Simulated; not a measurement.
# Filling a parabolic well with ω = 3.71 hartree*, with a point charge of +1 at the centre, 1 to 9 electrons, part 2 of 2

a radial solver, non-relativistic spin-polarised Kohn-Sham, PBE, spherically averaged shells.

## 8. 7 electrons

Next run: add 1p down. Settings:

```ini
kind = parabolic
xc = PBE
omega = 3.71  # hartree
z = 1  # e
electrons = 7
background = 0  # e
configuration = 1s2 1p(up 3, down 2)
```

From the run's result record (rounded, not every field):

```text
{
  "status": "converged",
  "energy_total [hartree]": 69.3787952,
  "energy_kinetic [hartree]": 26.02572,
  "energy_external [hartree]": 20.63975,
  "energy_hartree [hartree]": 28.80514,
  "energy_xc [hartree]": -6.091819,
  "energy_background [hartree]": 0.0,
  "orbitals [level, occupation, hartree, mean radius in bohr]": [
    ["1s up", 1, 11.2183, 0.596509],
    ["1p up", 3, 14.7348, 0.827998],
    ["1s down", 1, 11.289, 0.594812],
    ["1p down", 2, 14.8206, 0.828656]
  ],
  "r2_mean [bohr^2]": 0.6618775,
  "mag [bohr magneton]": 1,
  "err": 1.5e-09
}
```

Next run: add 2s up. Changed: configuration = 1s2 1p(up 3, down 1) 2s(up 1, down 0).

Result:

```text
{
  "status": "converged",
  "energy_total [hartree]": 72.2075029,
  "energy_kinetic [hartree]": 28.09222,
  "energy_external [hartree]": 21.80076,
  "energy_hartree [hartree]": 28.44267,
  "energy_xc [hartree]": -6.128139,
  "energy_background [hartree]": 0.0,
  "orbitals [level, occupation, hartree, mean radius in bohr]": [
    ["1s up", 1, 11.1134, 0.597431],
    ["1p up", 3, 14.6189, 0.828865],
    ["2s up", 1, 17.6098, 0.892513],
    ["1s down", 1, 11.3586, 0.598499],
    ["1p down", 1, 14.8566, 0.828543]
  ],
  "r2_mean [bohr^2]": 0.6956395,
  "mag [bohr magneton]": 3,
  "err": 1.3e-09
}
```

Next run: add 2s down. Changed: configuration = 1s2 1p(up 3, down 1) 2s(up 0, down 1).

Result:

```text
{
  "status": "converged",
  "energy_total [hartree]": 72.3083114,
  "energy_kinetic [hartree]": 28.06825,
  "energy_external [hartree]": 21.83894,
  "energy_hartree [hartree]": 28.42844,
  "energy_xc [hartree]": -6.027316,
  "energy_background [hartree]": 0.0,
  "orbitals [level, occupation, hartree, mean radius in bohr]": [
    ["1s up", 1, 11.1972, 0.602491],
    ["1p up", 3, 14.6598, 0.827157],
    ["1s down", 1, 11.2623, 0.594271],
    ["1p down", 1, 14.7926, 0.831832],
    ["2s down", 1, 17.693, 0.896212]
  ],
  "r2_mean [bohr^2]": 0.6962353,
  "mag [bohr magneton]": 1,
  "err": 5.7e-10
}
```

| candidate | configuration | above the lowest (hartree*) |
| --- | --- | --- |
| add 1p down | 1s2 1p(up 3, down 2) | lowest |
| add 2s up | 1s2 1p(up 3, down 1) 2s(up 1, down 0) | 2.83 |
| add 2s down | 1s2 1p(up 3, down 1) 2s(up 0, down 1) | 2.93 |

The series goes on from 1s2 1p(up 3, down 2).

## 9. 8 electrons

Next run: add 1p down. Settings:

```ini
kind = parabolic
xc = PBE
omega = 3.71  # hartree
z = 1  # e
electrons = 8
background = 0  # e
configuration = 1s2 1p6
```

From the run's result record (rounded, not every field):

```text
{
  "status": "converged",
  "energy_total [hartree]": 84.6687168,
  "energy_kinetic [hartree]": 29.35626,
  "energy_external [hartree]": 25.67824,
  "energy_hartree [hartree]": 36.70344,
  "energy_xc [hartree]": -7.069223,
  "energy_background [hartree]": 0.0,
  "orbitals [level, occupation, hartree, mean radius in bohr]": [
    ["1s up", 1, 12.3421, 0.605032],
    ["1p up", 3, 15.7597, 0.839472],
    ["1s down", 1, 12.3421, 0.605032],
    ["1p down", 3, 15.7597, 0.839472]
  ],
  "r2_mean [bohr^2]": 0.6921512,
  "mag [bohr magneton]": 0,
  "err": 3.6e-10
}
```

Next run: add 2s up. Changed: configuration = 1s2 1p(up 3, down 2) 2s(up 1, down 0).

Result:

```text
{
  "status": "converged",
  "energy_total [hartree]": 87.5198854,
  "energy_kinetic [hartree]": 31.40353,
  "energy_external [hartree]": 26.84569,
  "energy_hartree [hartree]": 36.28507,
  "energy_xc [hartree]": -7.014402,
  "energy_background [hartree]": 0.0,
  "orbitals [level, occupation, hartree, mean radius in bohr]": [
    ["1s up", 1, 12.2414, 0.606213],
    ["1p up", 3, 15.646, 0.840433],
    ["2s up", 1, 18.5624, 0.900009],
    ["1s down", 1, 12.3975, 0.61],
    ["1p down", 2, 15.7715, 0.839383]
  ],
  "r2_mean [bohr^2]": 0.7217673,
  "mag [bohr magneton]": 2,
  "err": 1e-09
}
```

Next run: add 2s down. Changed: configuration = 1s2 1p(up 3, down 2) 2s(up 0, down 1).

Result:

```text
{
  "status": "converged",
  "energy_total [hartree]": 87.5648144,
  "energy_kinetic [hartree]": 31.39372,
  "energy_external [hartree]": 26.8623,
  "energy_hartree [hartree]": 36.27843,
  "energy_xc [hartree]": -6.969636,
  "energy_background [hartree]": 0.0,
  "orbitals [level, occupation, hartree, mean radius in bohr]": [
    ["1s up", 1, 12.3262, 0.611576],
    ["1p up", 3, 15.6871, 0.838688],
    ["1s down", 1, 12.3075, 0.604864],
    ["1p down", 2, 15.7221, 0.841714],
    ["2s down", 1, 18.6008, 0.901531]
  ],
  "r2_mean [bohr^2]": 0.7220047,
  "mag [bohr magneton]": 0,
  "err": 1.2e-09
}
```

| candidate | configuration | above the lowest (hartree*) |
| --- | --- | --- |
| add 1p down | 1s2 1p6 | lowest |
| add 2s up | 1s2 1p(up 3, down 2) 2s(up 1, down 0) | 2.85 |
| add 2s down | 1s2 1p(up 3, down 2) 2s(up 0, down 1) | 2.90 |

Kept: 1s2 1p6.

## 10. 9 electrons

Next run: add 2s up. Settings:

```ini
kind = parabolic
xc = PBE
omega = 3.71  # hartree
z = 1  # e
electrons = 9
background = 0  # e
configuration = 1s2 1p6 2s(up 1, down 0)
```

From the run's result record (rounded, not every field):

```text
{
  "status": "converged",
  "energy_total [hartree]": 103.753583,
  "energy_kinetic [hartree]": 34.5673,
  "energy_external [hartree]": 32.17207,
  "energy_hartree [hartree]": 44.99619,
  "energy_xc [hartree]": -7.981979,
  "energy_background [hartree]": 0.0,
  "orbitals [level, occupation, hartree, mean radius in bohr]": [
    ["1s up", 1, 13.3461, 0.614883],
    ["1p up", 3, 16.6552, 0.851832],
    ["2s up", 1, 19.5011, 0.907313],
    ["1s down", 1, 13.4314, 0.620536],
    ["1p down", 3, 16.6963, 0.850069]
  ],
  "r2_mean [bohr^2]": 0.7462243,
  "mag [bohr magneton]": 1,
  "err": 7.9e-10
}
```

Next run: add 1d up. Changed: configuration = 1s2 1p6 1d(up 1, down 0).

Result:

```text
{
  "status": "converged",
  "energy_total [hartree]": 104.042943,
  "energy_kinetic [hartree]": 34.4751,
  "energy_external [hartree]": 32.88991,
  "energy_hartree [hartree]": 44.63964,
  "energy_xc [hartree]": -7.961711,
  "energy_background [hartree]": 0.0,
  "orbitals [level, occupation, hartree, mean radius in bohr]": [
    ["1s up", 1, 13.278, 0.611657],
    ["1p up", 3, 16.6215, 0.848305],
    ["1d up", 1, 19.7733, 1.00775],
    ["1s down", 1, 13.3089, 0.608533],
    ["1p down", 3, 16.6841, 0.846283]
  ],
  "r2_mean [bohr^2]": 0.7472781,
  "mag [bohr magneton]": 1,
  "err": 7.2e-10
}
```

Next run: move 2s up to 1d up: the same state as a run above.

| candidate | configuration | above the lowest (hartree*) |
| --- | --- | --- |
| add 2s up | 1s2 1p6 2s(up 1, down 0) | lowest |
| add 1d up | 1s2 1p6 1d(up 1, down 0) | 0.289 |
| move 2s up to 1d up | 1s2 1p6 1d(up 1, down 0) | 0.289 |

The series goes on from 1s2 1p6 2s(up 1, down 0).

From the same record, its empty bound levels (hartree) and its density (bohr, e/bohr³):

```text
empty: [["1d up", 19.782], ["1f up", 22.986], ["2p up", 23.19], ["1g up", 26.275], ["1d down", 19.837], ["2s down", 19.64], ["1f down", 23.053], ["2p down", 23.253], ["1g down", 26.344]]
r: [0.03455, 0.1214, 0.2082, 0.295, 0.3819, 0.4687, 0.5555, 0.6423, 0.7292, 0.816, 0.9028, 0.9897, 1.076, 1.163, 1.25, 1.337, 1.424, 1.511, 1.597, 1.684]
n: [5.673, 4.75, 3.991, 3.388, 2.917, 2.539, 2.215, 1.914, 1.615, 1.315, 1.024, 0.7565, 0.5292, 0.3475, 0.2145, 0.1245, 0.06783, 0.03474, 0.01683, 0.007595]
```

## 11. Trends over these counts

| N | configuration | unpaired | chemical potential (hartree*) | addition energy (hartree*) | rms radius (bohr*) |
| --- | --- | --- | --- | --- | --- |
| 1 | 1s(up 1, down 0) | 1 | 3.244 | 1.66 | 0.572 |
| 2 | 1s2 | 0 | 4.902 | 5.27 | 0.595 |
| 3 | 1s2 1p(up 1, down 0) | 1 | 10.17 | 0.966 | 0.687 |
| 4 | 1s2 1p(up 2, down 0) | 2 | 11.14 | 0.995 | 0.734 |
| 5 | 1s2 1p(up 3, down 0) | 3 | 12.13 | 1.31 | 0.766 |
| 6 | 1s2 1p(up 3, down 1) | 2 | 13.44 | 0.911 | 0.792 |
| 7 | 1s2 1p(up 3, down 2) | 1 | 14.35 | 0.935 | 0.814 |
| 8 | 1s2 1p6 | 0 | 15.29 | 3.79 | 0.832 |
| 9 | 1s2 1p6 2s(up 1, down 0) | 1 | 19.08 | - | 0.864 |

Chemical potential E(N) - E(N-1); addition energy E(N+1) + E(N-1) - 2E(N).

Density of N = 9:

r (bohr*), 4πr² × density and a bar:
```
     0.03       0.09 
     0.16       1.48 ####
     0.29       3.71 ##########
     0.43       6.18 #################
     0.56       8.59 #######################
     0.69      10.43 ############################
     0.82      11.00 ##############################
     0.95       9.97 ###########################
     1.08       7.70 #####################
     1.21       5.02 ##############
     1.34       2.80 #######
     1.47       1.33 ###
     1.60       0.54 #
     1.73       0.19
```

## 12. What came out

This closing draws on all 2 parts.

| quantity | value |
| --- | --- |
| closed shells at N | 2 and 8 |
| largest addition energy | 5.27 hartree* at N = 2 (of N = 1 to 8) |
| most unpaired electrons | 3 at N = 5 |
| configuration at N = 9 | 1s2 1p6 2s(up 1, down 0) |

**Reading.** All occupied shells are full at N = 2 and 8; the largest second difference falls on N = 2. The largest moment in range is 3, first at N = 5: exchange favours parallel spins in open shells. The model keeps every shell spherical, so real clusters and dots, which can deform, may order levels otherwise.
